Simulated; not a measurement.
# interstitial Si in Si: molecular dynamics, part 2 of 3

Purpose: to see whether the interstitial stays in its void or moves on. The start is relaxed first. Runs: 200 steps of 3 fs under a Langevin thermostat at 900 K; 200 steps of 2 fs at constant energy, with velocities drawn for 1260 K. The host cell (diamond) has 16 atoms; the extra atom is the last.

DFT PBE, plane waves, PAW, scalar-relativistic, no spin polarisation.

## 5. Frames and traces

The trajectory, every 11 steps (energies from step 0); msd is the mean square displacement from the start, the centre of mass held:

| time (fs) | T (K) | potential energy change (meV/atom) | msd Si (Å²) |
| --- | --- | --- | --- |
| 0.0 | 847 | 0.0 | 0.000 |
| 33.0 | 584 | 53.9 | 0.015 |
| 66.0 | 519 | 89.0 | 0.041 |
| 99.0 | 602 | 100.4 | 0.042 |
| 132.0 | 776 | 84.1 | 0.035 |
| 165.0 | 1057 | 102.8 | 0.041 |
| 198.0 | 1055 | 116.8 | 0.044 |
| 231.0 | 890 | 125.2 | 0.052 |
| 264.0 | 675 | 101.0 | 0.066 |
| 297.0 | 860 | 91.3 | 0.074 |
| 330.0 | 732 | 114.6 | 0.093 |
| 363.0 | 788 | 128.3 | 0.089 |
| 396.0 | 797 | 80.3 | 0.065 |
| 429.0 | 711 | 149.6 | 0.080 |
| 462.0 | 887 | 106.1 | 0.095 |
| 495.0 | 596 | 141.2 | 0.117 |
| 528.0 | 919 | 132.5 | 0.109 |
| 561.0 | 906 | 150.2 | 0.118 |
| 594.0 | 1010 | 141.8 | 0.102 |
| 600.0 | 936 | 143.5 | 0.098 |

time (fs), T (K) and a bar:
```
      0.0        847 ##############
     27.0        557 #
     51.0        607 ###
     78.0        539 
    105.0        590 ##
    129.0        794 ############
    156.0        888 ################
    183.0        861 ###############
    210.0        961 ###################
    234.0        748 #########
    261.0        834 #############
    288.0        848 ##############
    312.0        809 ############
    339.0        807 ############
    366.0        729 #########
    390.0        762 ##########
    417.0        826 #############
    444.0        873 ###############
    471.0        902 ################
    495.0        596 ###
    522.0       1079 ########################
    549.0        824 #############
    573.0       1203 ##############################
    600.0        936 ##################
```

Pair distribution over the second half of the run:

| r (Å) | g Si–Si |
| --- | --- |
| 0.68 | 0.00 |
| 0.84 | 0.00 |
| 1.00 | 0.00 |
| 1.16 | 0.00 |
| 1.32 | 0.00 |
| 1.48 | 0.00 |
| 1.64 | 0.00 |
| 1.80 | 0.00 |
| 1.96 | 0.00 |
| 2.12 | 0.33 |
| 2.28 | 3.19 |
| 2.44 | 3.27 |
| 2.60 | 0.90 |
| 2.76 | 0.34 |
| 2.92 | 0.25 |
| 3.08 | 0.08 |

First peaks of g(r) that rise above 1 (not always the tallest), and, where a minimum follows, the mean number of second-named atoms round a first-named one up to the next minimum:

| pair | peak (Å) | height | minimum (Å) | neighbours |
| --- | --- | --- | --- | --- |
| Si–Si | 2.36 | 4.1 | - | - |

Maxima of the velocity power spectrum (cm⁻¹, relative height; resolution about 110 cm⁻¹): 110 (68), 360 (100).

## 6. Snapshots as a file

Extended XYZ, with forces in eV/Å:

```xyz
17
Lattice="0.000 5.430 5.430 5.430 0.000 5.430 5.430 5.430 0.000" Properties=species:S:1:pos:R:3:forces:R:3 pbc="T T T" time_fs=99.0 T=602 dE=1.7062
Si    0.115    0.253    0.004   -1.150   -0.989   -0.743
Si    1.273    1.554    1.368    0.649   -0.080    1.611
Si    2.557    2.891    0.084    1.115    0.868   -1.026
Si    4.254    4.173    1.291   -0.927   -0.227    0.029
Si    2.690    0.152    2.777    1.159    0.923   -1.032
Si    4.021    1.606    4.237   -0.569   -0.913    0.399
Si    5.370    2.750    2.823   -0.519    1.413   -0.148
Si    6.721    4.263    3.924   -0.410   -1.091    1.805
Si    0.006    2.663    3.048   -1.453    1.984   -2.827
Si    1.366    4.170    4.159    1.177    0.426    0.484
Si    2.843    5.441    2.725   -1.252   -0.568   -0.539
Si    3.930    6.784    4.178   -1.723    1.595    0.189
Si    2.656    2.807    5.811   -0.841   -0.207   -0.851
Si    4.172    4.089    6.950   -0.480    0.123    1.222
Si    5.171    5.493    5.460    1.190   -1.461    0.956
Si    6.532    6.740    7.031    1.741   -0.955   -0.691
Si    6.652    6.866    4.351    2.291   -0.842    1.162
17
Lattice="0.000 5.430 5.430 5.430 0.000 5.430 5.430 5.430 0.000" Properties=species:S:1:pos:R:3:forces:R:3 pbc="T T T" time_fs=201.0 T=1002 dE=1.8653
Si   -0.114    0.251    0.235   -0.348   -1.877    0.733
Si    1.490    1.224    1.423    0.019    2.086   -0.021
Si    2.938    2.721    0.256   -1.222    0.278   -0.705
Si    4.097    4.140    1.666    0.221    0.645    0.340
Si    2.636   -0.012    2.886    0.637    0.906    2.142
Si    4.304    1.601    4.261   -1.868   -0.006   -1.190
Si    5.700    2.886    2.958   -1.132    0.682   -0.100
Si    6.753    4.259    4.459    1.608   -1.317    0.138
Si    0.123    2.881    2.705    0.572   -1.106    0.312
Si    1.153    4.266    4.356    0.797   -0.630    0.180
Si    2.597    5.515    3.030    0.440   -1.232   -0.586
Si    4.063    6.927    4.023    0.541    0.509    0.901
Si    2.782    2.725    5.690    0.449    1.379    1.151
Si    4.152    4.312    7.120   -1.174   -1.388   -0.855
Si    5.282    5.521    5.639   -0.035    1.352   -0.713
Si    6.682    6.749    7.107    0.671    0.252   -1.036
Si    6.766    7.052    4.381   -0.176   -0.531   -0.691
17
Lattice="0.000 5.430 5.430 5.430 0.000 5.430 5.430 5.430 0.000" Properties=species:S:1:pos:R:3:forces:R:3 pbc="T T T" time_fs=300.0 T=901 dE=1.4792
Si    0.063   -0.190    0.163    0.142   -0.318    0.673
Si    1.531    1.165    1.417   -0.723    0.171    0.004
Si    2.681    2.591    0.021    2.150   -0.520    0.441
Si    4.080    3.884    1.529   -0.004    0.148    0.016
Si    2.799   -0.246    2.831    0.931   -0.729   -0.152
Si    4.167    1.327    4.536   -0.350    0.323   -0.677
Si    5.426    2.799    3.218    0.098    0.130   -0.591
Si    6.824    4.183    4.536   -0.670    0.180   -0.923
Si    0.256    2.838    2.779    0.349   -1.394   -0.160
Si    1.545    4.154    4.127    0.334    0.127    1.176
Si    2.887    5.505    2.836    1.625   -0.802    0.498
Si    4.482    6.769    4.155   -1.794    0.423    0.156
Si    2.808    2.888    5.793   -0.938   -0.735   -1.318
Si    4.334    4.031    6.911    0.221    1.703    0.135
Si    5.636    5.719    5.879    0.355   -0.128    0.193
Si    7.037    7.050    7.340   -1.489    0.574   -0.766
Si    7.137    6.739    4.002   -0.235    0.848    1.295
17
Lattice="0.000 5.430 5.430 5.430 0.000 5.430 5.430 5.430 0.000" Properties=species:S:1:pos:R:3:forces:R:3 pbc="T T T" time_fs=399.0 T=858 dE=1.3083
Si    0.496    0.042    0.212   -0.238    0.323    0.149
Si    1.723    1.435    1.728   -0.298   -0.211   -0.884
Si    2.944    2.651    0.103   -0.017    0.593   -0.268
Si    4.238    4.319    1.331    0.019   -1.499   -0.086
Si    2.862   -0.280    2.926    0.558    0.703   -0.006
Si    4.386    1.273    4.335   -0.004   -0.187   -0.354
Si    5.317    2.766    2.833    0.518    0.578   -0.279
Si    6.782    4.009    4.225    0.404   -1.308    0.415
Si    0.136    2.658    3.045    1.256   -0.297   -0.507
Si    1.578    4.150    4.056    0.732    0.288    0.584
Si    2.929    5.564    2.736   -1.185    0.329   -0.527
Si    4.312    6.622    4.173   -0.193   -0.243    2.274
Si    3.153    2.960    5.519   -0.492    0.098    0.173
Si    4.429    4.017    7.113   -0.424    0.569   -0.417
Si    5.760    5.357    5.794   -0.483    1.027   -0.899
Si    6.930    7.109    6.901    0.655   -0.365    0.472
Si    7.337    6.833    4.331   -0.808   -0.398    0.163
17
Lattice="0.000 5.430 5.430 5.430 0.000 5.430 5.430 5.430 0.000" Properties=species:S:1:pos:R:3:forces:R:3 pbc="T T T" time_fs=501.0 T=682 dE=2.2952
Si    0.397   -0.059    0.182   -0.280    0.766    1.418
Si    1.711    1.469    1.704    0.753   -1.729   -1.797
Si    2.886    2.918    0.139    1.247   -1.295    1.256
Si    4.471    4.008    1.618   -0.962    0.684   -1.218
Si    2.839   -0.456    3.042   -0.585   -0.407   -1.760
Si    4.290    0.923    4.086    1.250   -0.691    1.713
Si    5.400    2.464    3.002    2.297    0.894   -0.762
Si    6.650    3.920    4.471   -1.040    0.813   -0.582
Si    0.556    2.760    3.097   -1.099    1.157    0.285
Si    1.900    4.155    4.470    1.341   -0.973   -0.413
Si    3.058    5.440    2.834   -0.102   -0.032    0.413
Si    4.294    6.972    4.144   -1.390    0.988   -0.524
Si    3.508    2.499    5.833   -1.465   -0.053   -0.705
Si    4.571    4.052    7.061   -0.135    0.429    1.261
Si    5.308    5.656    5.617    2.089   -0.834    0.778
Si    7.055    6.794    6.994   -0.395    0.050   -0.036
Si    7.450    6.756    4.362   -1.523    0.234    0.671
17
Lattice="0.000 5.430 5.430 5.430 0.000 5.430 5.430 5.430 0.000" Properties=species:S:1:pos:R:3:forces:R:3 pbc="T T T" time_fs=600.0 T=936 dE=2.4388
Si    0.359   -0.125    0.204    0.441    0.253    0.960
Si    1.944    1.432    1.127   -1.056   -2.127    2.245
Si    3.092    2.902    0.034    0.025    1.681   -1.999
Si    4.444    3.937    1.595    0.367    0.213    0.634
Si    3.188   -0.016    2.947   -0.467   -0.396   -1.122
Si    4.486    1.387    4.525    0.282   -1.581   -0.433
Si    5.708    2.322    2.950   -0.173    2.284   -0.853
Si    6.638    4.184    4.169    1.754   -0.144    0.719
Si    0.670    2.739    2.719    0.404   -0.502   -0.979
Si    1.659    4.192    4.143    2.193    0.617    0.159
Si    3.409    5.574    3.017   -1.095   -0.898   -0.227
Si    4.678    7.143    4.158   -0.861   -0.513    1.112
Si    3.286    2.917    5.589   -1.424    1.443    1.165
Si    4.666    4.141    7.024   -0.416    0.686   -0.162
Si    5.796    5.811    5.818    0.312   -0.318   -0.388
Si    7.408    6.979    7.180    1.044   -0.527   -1.001
Si    7.481    6.805    4.308   -1.329   -0.171    0.170
```

On run 1: Against a set 900 K the second half averages 860 K with a spread of 146 K (in equilibrium 17 atoms would scatter by about 178 K, over a far longer run). No atom gets farther than 0.62 Å from its start, with the drift of the whole removed, against a typical distance of 2.3 Å between sites at the start. The interstitial Si17 strays up to 0.39 Å from where this run began and ends 0.26 Å from it (the host's drift taken out), so it has kept its site.

## 7. Run 2

200 steps of 2 fs at constant energy, with velocities drawn for 1260 K, starting from the last frame of an earlier run, with new velocities.

File input.yaml:

```yaml
accuracy: low
crystal:
  lattice:
    - [0.0, 5.43, 5.43]
    - [5.43, 0.0, 5.43]
    - [5.43, 5.43, 0.0]
  atoms:
    - { symbol: Si, position: [-0.02586482, 0.06335138, 0.00281502] }
    - { symbol: Si, position: [0.0566016, 0.15094974, 0.20709348] }
    - { symbol: Si, position: [-0.01429921, 0.02060875, 0.54879605] }
    - { symbol: Si, position: [0.1002471, 0.19358352, 0.62475052] }
    - { symbol: Si, position: [-0.02368228, 0.56634864, 0.02067136] }
    - { symbol: Si, position: [0.13123347, 0.70203417, 0.12414977] }
    - { symbol: Si, position: [-0.04014959, 0.58351178, 0.46777222] }
    - { symbol: Si, position: [0.15791346, 0.60979227, 0.6126814] }
    - { symbol: Si, position: [0.44095321, 0.05981394, 0.06351803] }
    - { symbol: Si, position: [0.61479382, 0.14824803, 0.15730203] }
    - { symbol: Si, position: [0.47717015, 0.07835669, 0.5493945] }
    - { symbol: Si, position: [0.60988193, 0.15587297, 0.70557807] }
    - { symbol: Si, position: [0.48067523, 0.54857498, 0.05651541] }
    - { symbol: Si, position: [0.59852907, 0.69509151, 0.16412703] }
    - { symbol: Si, position: [0.53710903, 0.53439379, 0.53297579] }
    - { symbol: Si, position: [0.62163445, 0.70070928, 0.66361559] }
    - { symbol: Si, position: [0.33444697, 0.45896581, 0.91876888] }
basis:
  ecutwfc: 420.0
kpoints:
  mp_grid: { grid: [2, 2, 2] }
hamiltonian:
  xc: pbe
  pseudopotentials: { kind: paw, paw: { folder: soft_1 } }
scf:
  occupations: { method: fermi_dirac, width: 0.05 }
  lower_state_search: "off"
  convergence: { dr2_threshold: 0.01 }
  max_iter: 61
md:
  timestep: 2
  n_steps: 200
  ensemble: nve
  temperature: 1260.0
  initial_velocities: maxwell_boltzmann
  seed: 594482
```

The run is started by

```
$ dft run input.yaml --threads 1 --pin off --max-ram 3072MiB --backend cpu --events-out ev --progress --plain --runs-dir out
```

Output, cut to the lines that bear on the results:

```text
Warning: md: disabling space-group detection — thermal motion breaks the input geometry's symmetry, so no spatial operation reduces the k-mesh or symmetrises the density; time reversal is kept, so that k and −k are solved as one point where they differ and the mesh holds both, and exact [...]
Warning: scf.convergence.dr2_threshold = 1e-2 eV is looser than this run's default, which is 1e-7 eV or tighter. The error in the forces grows as the threshold's square root, so leave the key out unless less accurate forces are enough
Warning: RAYON_NUM_THREADS=1 ignored (pool sized by the plan → 1); use --threads N
[...]
Pseudopotentials: kind: paw
[...]
md step    11: t =    22.00 fs  T =  1006.2 K  F+E_penalty+E_count = -10801.59052517 eV  E_kin = 2.080906 eV  conserved = -10799.50961961 eV  (2 SCF iters)
[...]
md step    22: t =    44.00 fs  T =  1502.3 K  F+E_penalty+E_count = -10802.62055530 eV  E_kin = 3.106900 eV  conserved = -10799.51365498 eV  (2 SCF iters)
[...]
md step    33: t =    66.00 fs  T =   996.0 K  F+E_penalty+E_count = -10801.56538284 eV  E_kin = 2.059983 eV  conserved = -10799.50540027 eV  (2 SCF iters)
[...]
md step    43: t =    86.00 fs  T =  1463.8 K  F+E_penalty+E_count = -10802.53360015 eV  E_kin = 3.027341 eV  conserved = -10799.50625868 eV  (2 SCF iters)
md step    44: t =    88.00 fs  T =  1448.7 K  F+E_penalty+E_count = -10802.50134278 eV  E_kin = 2.996075 eV  conserved = -10799.50526734 eV  (2 SCF iters)
```

## 8. The output, continued: dynamics from the last frame of the run before

The log, continued, cut to the lines that bear on the results:

```text
md step    45: t =    90.00 fs  T =  1402.4 K  F+E_penalty+E_count = -10802.40406912 eV  E_kin = 2.900304 eV  conserved = -10799.50376485 eV  (2 SCF iters)
[...]
md step    58: t =   116.00 fs  T =  1268.7 K  F+E_penalty+E_count = -10802.12217840 eV  E_kin = 2.623974 eV  conserved = -10799.49820482 eV  (2 SCF iters)
[...]
  atom   5  Si    -0.18401472     1.22588128     1.52619346
  atom   6  Si     0.09277514     0.23483123     0.47911017
  atom   7  Si     1.75208032    -0.64114330     0.47827942
  atom   8  Si     0.24796427    -1.15022656    -0.82314104
[...]
--- Band table (eV; the first three rows and the last of 8) ---
[...]
--- MD trajectory: 200 steps, t = 0.0 → 400.0 fs ---
  final state: T = 925.8 K   F+E_penalty+E_count = -10801.31874900 eV   E_kin = 1.914778 eV
  conserved energy: peak-to-peak 1.314e-1 eV (7.728e-3 eV/atom) over 400.0 fs
```

It took 11 min on 1 thread of Arm Neoverse V1, shared host; peak memory 0.55 GiB.

[end of part 2 of 3]
